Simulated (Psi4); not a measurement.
**CH4BFO2 (SMILES COB(O)F): HF/def2-SVPD (sweep point 2)**

Aim: the vertical ionisation energy of CH4BFO2 at HF/def2-SVPD (sweep point 2), from 2 runs. 

The results are computed with Psi4 1.11.

## 1. The molecule

The species is CH4BFO2 (9 atoms), meant as a singlet with charge 0. As SMILES, `COB(O)F`. The shape is that of a PBE0-D4/def2-TZVP optimisation. This is one conformer, not always the lowest.

Bond lengths: C1–O2 1.414 Å, O2–B3 1.344 Å, B3–O4 1.361 Å, B3–F5 1.336 Å, C1–H6 1.092 Å, C1–H7 1.091 Å, C1–H8 1.092 Å, O4–H9 0.959 Å. Some angles: C1–O2–B3 122.2°, O2–B3–O4 122.7°, O2–B3–F5 117.4°, O4–B3–F5 119.9°, O2–C1–H6 108.8°, O2–C1–H7 111.8°, O2–C1–H8 108.7°, B3–O4–H9 112.6°, H6–C1–H7 109.3°, H6–C1–H8 108.7°.

## 2. The energy at HF/def2-SVPD (sweep point 2)

Input file input.dat:

```
memory 1.6 GB

molecule {
  C     -1.22699917     0.92842245    -2.05205360
  O     -0.92029662     1.30315514     0.57561058
  B      0.60546825    -0.16081569     1.98326757
  O      1.96607106    -2.10572182     0.99153930
  F      0.75872504     0.35470159     4.45087194
  H     -3.21536900     0.53894989    -2.44039232
  H     -0.07691185    -0.63816051    -2.74237055
  H     -0.68615956     2.65884466    -3.03603399
  H      2.96252365    -2.96705899     2.23743573
  units au
  symmetry c1
}

set {
  basis    def2-SVPD
  puream   true
  scf_type pk
}

e_tot, wfn = energy("hf", return_wfn=True)
```

Run with:

```sh
$ psi4 input.dat output.dat -n 1
```

output.dat:

```text
[...]
  Running in c1 symmetry.
[...]
  Nuclear repulsion =  174.221103798893495
[...]
  Multiplicity = 1
[...]
  Nalpha       = 20
  Nbeta        = 20
[...]
    Number of basis functions: 141
[...]
   @RHF iter   1:  -313.85409000429365   -9.27977e-01   4.12082e-03 ADIIS/DIIS
[...]
   @RHF iter   8:  -313.99252279343631   -3.18911e-08   4.30757e-07 DIIS
[...]
    Orbital Energies [Eh]
    ---------------------
    Doubly Occupied:
       1A    -26.293594     2A    -20.588543     3A    -20.573516
       4A    -11.292623     5A     -7.709648     6A     -1.588245
       7A     -1.387632     8A     -1.356560     9A     -0.945202
      10A     -0.790639    11A     -0.766603    12A     -0.723925
      13A     -0.690797    14A     -0.652366    15A     -0.637869
      16A     -0.618276    17A     -0.583426    18A     -0.555896
      19A     -0.507251    20A     -0.475597
[...]
  @RHF Final Energy:  -313.99252279343631
   => Energetics <=
    Nuclear Repulsion Energy =            174.2211037988934947
    One-Electron Energy =                -778.9507731312543228
    Two-Electron Energy =                 290.7371465389244918
    Total Energy =                       -313.9925227934363079
[...]
 Multipole Moments:
 ------------------------------------------------------------------------------------
     Multipole            Electronic (a.u.)      Nuclear  (a.u.)        Total (a.u.)
 ------------------------------------------------------------------------------------
 L = 1.  Multiply by 2.5417464519 to convert [e a0] to [Debye]
 Dipole X            :          1.7272805           -1.4642665            0.2630140
 Dipole Y            :         -0.1323999           -0.3362175           -0.4686175
 Dipole Z            :          6.9411985           -7.4593349           -0.5181364
 Magnitude           :                                                    0.7464878
[...]
```

It took 14 s on 1 thread of Intel Xeon Platinum 8259CL at 2.50GHz (Skylake/Cascade Lake), shared host; peak memory 0.93 GiB.

## 3. The doublet cation at the same level

Input file input.in:

```
memory 1600 MB

molecule m {
  1 2
  C     -1.22699917     0.92842245    -2.05205360
  O     -0.92029662     1.30315514     0.57561058
  B      0.60546825    -0.16081569     1.98326757
  O      1.96607106    -2.10572182     0.99153930
  F      0.75872504     0.35470159     4.45087194
  H     -3.21536900     0.53894989    -2.44039232
  H     -0.07691185    -0.63816051    -2.74237055
  H     -0.68615956     2.65884466    -3.03603399
  H      2.96252365    -2.96705899     2.23743573
  units au
  symmetry c1
}

set basis def2-SVPD
set reference uhf
set puream true
set scf_type pk
set maxiter 100

e, wfn = energy("hf", return_wfn=True)
```

Run with:

```sh
$ psi4 -i input.in -o input.out -n 1
```

input.out:

```text
[...]
  Running in c1 symmetry.
[...]
  Nuclear repulsion =  174.221103798893495
[...]
  Multiplicity = 2
[...]
  Nalpha       = 20
  Nbeta        = 19
[...]
    Number of basis functions: 141
[...]
   @UHF iter   1:  -313.42656426632550   -5.00451e-01   3.85237e-03 DIIS/ADIIS
[...]
   @UHF iter  12:  -313.59987966262020   -1.19517e-07   7.55355e-07 DIIS
[...]
   @S^2 Observed:                7.632012019E-01
[...]
    Orbital Energies [Eh]
    ---------------------
    Alpha Occupied:
       1A    -26.516442     2A    -21.025463     3A    -20.818003
       4A    -11.559994     5A     -7.988093     6A     -1.828419
       7A     -1.794803     8A     -1.595408     9A     -1.267600
      10A     -1.089497    11A     -1.087806    12A     -1.021920
      13A     -0.983429    14A     -0.942807    15A     -0.892688
      16A     -0.889339    17A     -0.825093    18A     -0.822602
      19A     -0.794810    20A     -0.776009
    Alpha Virtual:
      21A     -0.098639    22A     -0.053420    23A     -0.048355
      24A     -0.035480    25A     -0.006485    26A      0.001654
[...]
  @UHF Final Energy:  -313.59987966262020
   => Energetics <=
    Nuclear Repulsion Energy =            174.2211037988934947
    One-Electron Energy =                -767.9813477795199788
    Two-Electron Energy =                 280.1603643180062591
    Total Energy =                       -313.5998796626201965
  UHF NO Occupations:
  HONO-2 :   18  A 1.9981481
  HONO-1 :   19  A 1.9969241
[...]
 Multipole Moments:
 ------------------------------------------------------------------------------------
     Multipole            Electronic (a.u.)      Nuclear  (a.u.)        Total (a.u.)
 ------------------------------------------------------------------------------------
 L = 1.  Multiply by 2.5417464519 to convert [e a0] to [Debye]
 Dipole X            :          0.9080671           -1.4642665           -0.5561993
 Dipole Y            :          0.5178623           -0.3362175            0.1816448
 Dipole Z            :          5.7186718           -7.4593349           -1.7406632
 Magnitude           :                                                    1.8363716
[...]
```

Wall time 18 s (1 thread of Intel Xeon Platinum 8259CL at 2.50GHz (Skylake/Cascade Lake), shared host); peak memory 0.94 GiB.

## 4. Results

Level: HF/def2-SVPD (sweep point 2).

```
                                          quantity          value
                     singlet CH4BFO2: total energy  -313.99252 Eh
                    singlet CH4BFO2: dipole moment         1.90 D
                      singlet CH4BFO2: HOMO energy      -12.94 eV
                      singlet CH4BFO2: LUMO energy        1.67 eV
                    singlet CH4BFO2: HOMO–LUMO gap       14.61 eV
                      doublet cation: total energy  -313.59988 Eh
doublet cation: HOMO energy (highest over α and β)      -20.52 eV
 doublet cation: LUMO energy (lowest over α and β)       -8.51 eV
                              doublet cation: ⟨S²⟩          0.763
vertical ionisation energy (to the doublet cation)      10.684 eV
```

What this shows: Removing an electron at fixed nuclei costs 10.68 eV (246 kcal/mol). −ε(HOMO) before ionisation, 12.94 eV, is 2.26 eV above this ionisation energy.
